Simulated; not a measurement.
# PaSb (zincblende): the equilibrium volume

At what volume is PaSb (zincblende) free of pressure? This structure was made by substitution into a known type, so it needn't be the compound's stable form.

Method: DFT PBE+U (U_eff = 3 eV on Pa 5f), scalar-relativistic, plane waves, PAW.

## (1) Starting point

The structure is cubic, space group F-43m (No. 216). The conventional cell has a = 7.051 Å, b = 7.051 Å, c = 7.051 Å, α = 90.00°, β = 90.00°, γ = 90.00°. Pa (site symmetry -43m) is surrounded by 4 Sb at 3.05 Å. Around Sb (site symmetry -43m) lie 4 Pa at 3.05 Å.

As a file:

```cif
data_structure
_symmetry_space_group_name_H-M 'F-43m'
_symmetry_Int_Tables_number 216
_cell_length_a 7.0505
_cell_length_b 7.0505
_cell_length_c 7.0505
_cell_angle_alpha 90.000
_cell_angle_beta 90.000
_cell_angle_gamma 90.000
_cell_volume 350.48
loop_
_atom_site_label
_atom_site_type_symbol
_atom_site_symmetry_multiplicity
_atom_site_Wyckoff_symbol
_atom_site_fract_x
_atom_site_fract_y
_atom_site_fract_z
_atom_site_occupancy
Pa1 Pa 4 a 0.00000 0.00000 0.00000 1
Sb1 Sb 4 d 0.25000 0.25000 0.75000 1
```

Starting moments: Pa 2.00 μB.

## (2) Seeding the open shells on a coarse mesh

input.yaml

```yaml
crystal:
  lattice:
    - [0.0, 3.5252624589, 3.5252624589]
    - [3.5252624589, 0.0, 3.5252624589]
    - [3.5252624589, 3.5252624589, 0.0]
  atoms:
    - { symbol: Pa, position: [0.0, 0.0, 0.0], spin: 2.0 }
    - { symbol: Sb, position: [0.25, 0.25, 0.25] }
basis:
  ecutwfc: 420
  ecutrho_ratio: 4
kpoints:
  mp_grid: { grid: [4, 4, 4] }
hamiltonian:
  xc: pbe
  hubbard: { sites: [{ species: Pa, l: f, u_eff: 3.0 }] }
scf:
  occupations: { method: gaussian, width: 0.05 }
output:
  forces: true
  stress: true
  eigenvalues: true
  populations: true
  hubbard: { sites: [{ species: Pa, l: f }] }
magnetization:
  spin_polarized: true
```

What it wrote (excerpt; [...] marks lines left out):

```text
Warning: RAYON_NUM_THREADS=2 ignored (pool sized by the plan → 2); use --threads N
Pa: projections on atomic orbitals take those of the free atom [Xe 4f14 5d10] 5f2 6s2 6p6 6d1 7s2, of charge +0.00 (hamiltonian.pseudopotentials.projection_atoms); the dataset's partial waves leave at most 6.5e-5 of an orbital's norm unspanned inside its sphere
Sb: projections on atomic orbitals take those of the free atom [Kr] 4d10 5s2 5p3, of charge +0.00 (hamiltonian.pseudopotentials.projection_atoms); the dataset's partial waves leave at most 3.6e-6 of an orbital's norm unspanned inside its sphere
band count auto-derived: 24, from the close of a first SCF at 19 (N_el = 28.0; filled up to band 14; 19 by the electrons, moments and atoms)
[...]
Occupation matrices written to <dir>
--- Löwdin populations: 2 sites ---
  site symbol       q [e]    m [muB]
     0     Pa     12.8683     1.2623
     1     Sb     15.0429    -0.0545
  spilling = 0.003173 (of n_electrons = 28.000000)
--- Occupation matrices: 1 shell (run DFT+U table (all-electron-ortho-atomic); ε = 8.85e-4) ---
  Pa0 f_5F: site group Td (-43m)
  Pa0 f_5F up     Tr n = 1.1612  λ = 0.025 0.025 0.025 0.035 0.035 0.035 0.981  [3× z3 0.33 (T2 1.00) T2(1.00) | 3× z(x2-y2) 0.33 (T1 1.00) T1(1.00) | xyz 1.00 (A1 1.00) A1(1.00)]
  Pa0 f_5F dn     Tr n = 0.1553  λ = 0.019 0.020 0.020 0.020 0.025 0.025 0.025  [xyz 1.00 (A1 1.00) A1(1.00) | 3× z3 0.33 (T2 1.00) T2(1.00) | 3× z(x2-y2) 0.33 (T1 1.00) T1(1.00)]
  Tr n, λ and their labels are of the run-group-symmetrised matrices; stabiliser: 24 of 48 elements of G0×{1,Θ} (closed), max defect 1.1e-15 at τ = 1.9e-4
```

It took 15 s on 2 threads of an x86-64 CPU, shared host; peak memory 0.53 GiB.

This gives: volume 43.810 Å³/atom, pressure -1.00 GPa, metallic, moments in the atoms' spheres Pa 1.00 μB.

## (3) The same volume on a finer mesh

input.yaml: that of step 2 with these lines changed.

```diff
@@ -12,3 +12,3 @@
 kpoints:
-  mp_grid: { grid: [4, 4, 4] }
+  mp_grid: { grid: [8, 8, 8] }
 hamiltonian:
@@ -18,2 +18,3 @@
   occupations: { method: gaussian, width: 0.05 }
+  lower_state_search: "off"
 output:
@@ -26 +27,7 @@
   spin_polarized: true
+checkpoint:
+  read: start.run
+  write: ck
+  compress: false
+  write_wavefunctions: false
+  write_every: 100000
```

start.run holds the state that an earlier run reached from these same starting moments.

What it wrote:

```text
Warning: RAYON_NUM_THREADS=2 ignored (pool sized by the plan → 2); use --threads N
Pa: projections on atomic orbitals take those of the free atom [Xe 4f14 5d10] 5f2 6s2 6p6 6d1 7s2, of charge +0.00 (hamiltonian.pseudopotentials.projection_atoms); the dataset's partial waves leave at most 6.5e-5 of an orbital's norm unspanned inside its sphere
Sb: projections on atomic orbitals take those of the free atom [Kr] 4d10 5s2 5p3, of charge +0.00 (hamiltonian.pseudopotentials.projection_atoms); the dataset's partial waves leave at most 3.6e-6 of an orbital's norm unspanned inside its sphere
band count auto-derived: 24 (N_el = 28.0; filled up to band 14; 19 by the electrons, moments and atoms)
Engine: dft, x86_64-unknown-linux-gnu
Pseudopotentials: kind: paw
Pseudopotential: Pa, paw, valence charge 13, recommended cutoff 420 eV (normal), Pa.paw
Pseudopotential: Sb, paw, valence charge 15, recommended cutoff 420 eV (normal), Sb.paw
Functional definition: PBE
  parameter kappa = 0.804
  parameter beta = 0.06672455060314922
  exchange = pbe_x(kappa = kappa, mu = beta*pi^2/3)
  correlation = pbe_c(beta = beta)
Crystal: 2 atoms, lattice volume = 87.620 Å³
Basis set: ecut = 420 eV, 1687 PW (Γ), exchange–correlation on 72×72×72 points (8 copies of the dense FFT grid, shifted against one another)
Bands: 24, of which v1, the nominal top of the filled ones, is band 14 counted from 1 (13 counted from 0)
Symmetry: 24 space group operations
Space group: F-43m (ITA 216), of the structure as read, at distance tolerance 4.4e-5 Å
Magnetic group: BNS 216.74 (UNI 1576), of the structure as read, at distance tolerance 4.4e-5 Å
k-points: 29 of 512 (time reversal used)
Non-local potential: Pa, projectors of the file, l = 0: 3, l = 1: 2, l = 2: 2, l = 3: 3
Non-local potential: Sb, projectors of the file, l = 0: 2, l = 1: 2, l = 2: 2, l = 3: 2
PAW form: soft (Blöchl's): semilocal exchange-correlation on the pseudo side does not see the compensation charge
PAW one-centre angular grid: Pa, 590 points (default); XC on 64 Gauss nodes
PAW one-centre angular grid: Sb, 590 points (default); XC on 64 Gauss nodes
Initial density: read from a saved state, or passed on in memory by an earlier SCF of this step, an earlier step, the calling program or the single point that the run made first
Starting moments: Σ|m| = 2 μB on 1 of 2 sites; this step starts from the density that it was given
Initial wavefunctions: pseudopotential atomic-orbital guess
Functional: x = pbe(κ = 0.804, μ = 0.2195149727645171), c = pbe(β = 0.06672455060314922)
iter 1 solved again at ethr=8.86e-7 eV; its pass at ethr=3.10e-3 eV (dr2=2.48e-4 eV) is discarded
SCF iter   1: F=—  HF=-20130.333527 eV  |F-HF|=—  |Δ(HF+E_count)|=         —  Δρ=6.34e-4 (↑6.34e-4 ↓6.21e-4)  dr2=2.23e-4  dr2_m=2.40e-4  M=1.267 μB ∫|m|=1.353 μB  β_m=0.30  ethr=8.86e-7  ⟨swp⟩=3.2  Hψ=10012  notcnv=0
preconditioner: auto → Kerker (q_TF=auto, 2.256 Å⁻¹)  [metal: Δε(μ)=0.043 eV  Ē_g=4.817 eV  σ=0.050 eV  W_gap=0.46  n_scr=14 (ndim 8)  ℏωp=12.5 eV  f_vac=0.017  D(μ)=1.98/eV (n_scr^D=14)]
spin=Collinear: Kerker preconditioning applied to the charge; magnetization (m = ρ↑ − ρ↓) channel mixes plain (no charge-response kernel on spin).
SCF iter   2: F=—  HF=-20130.333705 eV  |F-HF|=—  |Δ(HF+E_count)|=   1.78e-4  Δρ=4.80e-4 (↑4.80e-4 ↓4.68e-4)  dr2=1.23e-4  dr2_m=1.40e-4  M=1.271 μB ∫|m|=1.357 μB  β_m=0.65  ethr=7.95e-7  ⟨swp⟩=1.4  Hψ=1467  notcnv=0
SCF iter   3: F=—  HF=-20130.334005 eV  |F-HF|=—  |Δ(HF+E_count)|=   3.00e-4  Δρ=5.95e-5 (↑5.95e-5 ↓5.01e-5)  dr2=2.36e-6  dr2_m=1.95e-6  M=1.282 μB ∫|m|=1.371 μB  β_m=0.82  ethr=4.40e-7  ⟨swp⟩=2.0  Hψ=1979  notcnv=0
SCF iter   4: F=—  HF=-20130.334015 eV  |F-HF|=—  |Δ(HF+E_count)|=   9.83e-6  Δρ=2.14e-5 (↑2.14e-5 ↓2.10e-5)  dr2=5.88e-7  dr2_m=2.65e-7  M=1.285 μB ∫|m|=1.374 μB  β_m=0.91  ethr=8.42e-9  ⟨swp⟩=2.0  Hψ=2089  notcnv=0
SCF iter   5: F=—  HF=-20130.334017 eV  |F-HF|=—  |Δ(HF+E_count)|=   1.78e-6  Δρ=6.96e-6 (↑5.54e-6 ↓6.96e-6)  dr2=1.32e-7  dr2_m=1.89e-8  M=1.286 μB ∫|m|=1.376 μB  β_m=0.96  ethr=2.10e-9  ⟨swp⟩=2.0  Hψ=2004  notcnv=0
SCF iter   6: F=-20130.334017 eV  HF=-20130.334017 eV  |F-HF|=1.54e-8  |Δ(HF+E_count)|=   2.34e-7  Δρ=2.99e-6 (↑1.88e-6 ↓2.99e-6)  dr2=3.84e-8  dr2_m=1.46e-9  M=1.286 μB ∫|m|=1.377 μB  ethr=3.57e-10  ⟨swp⟩=5.2  Hψ=4897  notcnv=0
SCF 1 converged in 6 iterations: F = -20130.334017 eV  dr2 = 3.84e-8
SCF converged after 6 iterations
Magnetization: 1.2864 μB (14.6432 up, 13.3568 down)
Absolute magnetization: 1.3663 μB (∫|ρ↑−ρ↓|, with the PAW one-centre terms)
Spin contamination: 0.0058 ħ² per cell (⟨S²⟩ above its minimum at these occupations)
Per-site moments (μB) at R_I (Å): [(1.0417337622292917, 1.2593488233211856), (-0.024887529020105832, 1.2593488233211856)]
Free energy (F): -20130.334017 eV
Harris-Foulkes:  -20130.334017 eV  (|F-HF|=1.54e-8)
Internal energy: -20130.331379 eV  (E = F + TS)
E sigma→0 (E₀):  -20130.332698 eV
Entropy (-TS):   -0.002637 eV (-1.319 meV/atom)
Fermi energy:    8.513554 eV
--- Per-component energies (eV) ---
  E_band       = -292.572942
  E_kinetic    = 448.671003
  E_local      = -2698.987623  (includes V_loc(G=0)·N_el)
  E_nonlocal   = 554.989557
  E_hartree    = 1136.167868
  E_xc         = -369.405527
  E_vxc        = -268.956142  (∫ρ·V_xc dr)
  E_hubbard    = 0.512764  (on-site DFT+U / exact-exchange correction)
  E_vhub       = -0.945117  (the Hubbard potential's part of the band-sum identity)
  E_paw        = -17038.213987  (= ΣΔE_a)
  E_vpaw       = -599.673604  (= ΣTr[D̂ρ^β])
  E_aug_tail   = 0.000002  (compensation charges beyond the density's cutoff)
  E_ewald      = -2164.065437
  E_smearing   = -0.002637  (= −TS)
  E_closure    = 0.000000  (closes the sum)
  Σ components = -20130.334017   (vs F -20130.334017, Δ=0.00e0)
--- Forces (eV/Å), atoms counted from 1 ---
  atom   1  Pa     0.00000000     0.00000000    -0.00000000
  atom   2  Sb    -0.00000000     0.00000000     0.00000000
  max |Σ_I F_I| component: 4.16e-17 eV/Å
--- Stress (GPa, compression-positive) ---
       -1.029954      -0.000000      -0.000000
       -0.000000      -1.029954       0.000000
       -0.000000       0.000000      -1.029954
  P = ⅓ Tr σ = -1.0300 GPa (-10.300 kbar)
--- Band table (eV; the first three rows and the last of 58) ---
  k-point 0 ↑: bands = ["-35.4341", "-20.1023", "-20.1023", "-20.1023", "-20.0710", "-20.0710", "-11.7224", "-11.7224", "-11.7224", "-1.3654", "5.5743", "5.6179", "5.6179", "5.6179", "8.8666", "8.8666", "8.8666", "9.1695", "9.1695", "9.1742", "9.1742", "9.1742", "9.6910", "13.4894"]
  k-point 1 ↑: bands = ["-35.4339", "-20.1020", "-20.1020", "-20.1011", "-20.0710", "-20.0710", "-11.7431", "-11.7254", "-11.7254", "-1.2672", "5.4354", "5.6328", "5.6819", "5.6819", "8.8423", "8.8423", "8.8520", "9.0757", "9.0757", "9.1752", "9.2414", "9.2414", "10.1165", "12.9296"]
  k-point 2 ↑: bands = ["-35.4335", "-20.1013", "-20.1013", "-20.0980", "-20.0709", "-20.0709", "-11.7925", "-11.7325", "-11.7325", "-1.0272", "5.2222", "5.6789", "5.8284", "5.8284", "8.8058", "8.8058", "8.8204", "9.0140", "9.0140", "9.1778", "9.3180", "9.3180", "10.9924", "11.4433"]
  k-point 28 ↓: bands = ["-34.8564", "-20.1046", "-20.1039", "-20.0977", "-20.0780", "-20.0771", "-11.3618", "-11.2924", "-11.2769", "-0.4024", "5.4473", "5.7382", "6.9250", "8.2699", "9.0834", "9.3271", "9.4006", "9.4799", "9.5046", "9.6510", "9.7689", "9.7954", "10.2941", "11.1345"]
Occupation matrices written to <dir>
--- Löwdin populations: 2 sites ---
  site symbol       q [e]    m [muB]
     0     Pa     12.8884     1.3458
     1     Sb     15.0285    -0.0686
  spilling = 0.002970 (of n_electrons = 28.000000)
--- Occupation matrices: 1 shell (run DFT+U table (all-electron-ortho-atomic); ε = 1.18e-3) ---
  Pa0 f_5F: site group Td (-43m)
  Pa0 f_5F up     Tr n = 1.1688  λ = 0.025 0.025 0.025 0.037 0.037 0.037 0.981  [3× z3 0.33 (T2 1.00) T2(1.00) | 3× z(x2-y2) 0.33 (T1 1.00) T1(1.00) | xyz 1.00 (A1 1.00) A1(1.00)]
  Pa0 f_5F dn     Tr n = 0.1450  λ = 0.019 0.019 0.019 0.019 0.023 0.023 0.023  [4× z3 0.25 (T2 0.75) T2(0.75) | 3× z(x2-y2) 0.33 (T1 1.00) T1(1.00)]
  Tr n, λ and their labels are of the run-group-symmetrised matrices; stabiliser: 24 of 48 elements of G0×{1,Θ} (closed), max defect 1.1e-15 at τ = 2.5e-4
```

It took 9.3 s on 2 threads of an x86-64 CPU, shared host; peak memory 0.53 GiB.

Result: volume 43.810 Å³/atom, pressure -1.03 GPa, a metal on this mesh, moments in the atoms' spheres Pa 1.04 μB.

(Part 1 of 3 ends here.)
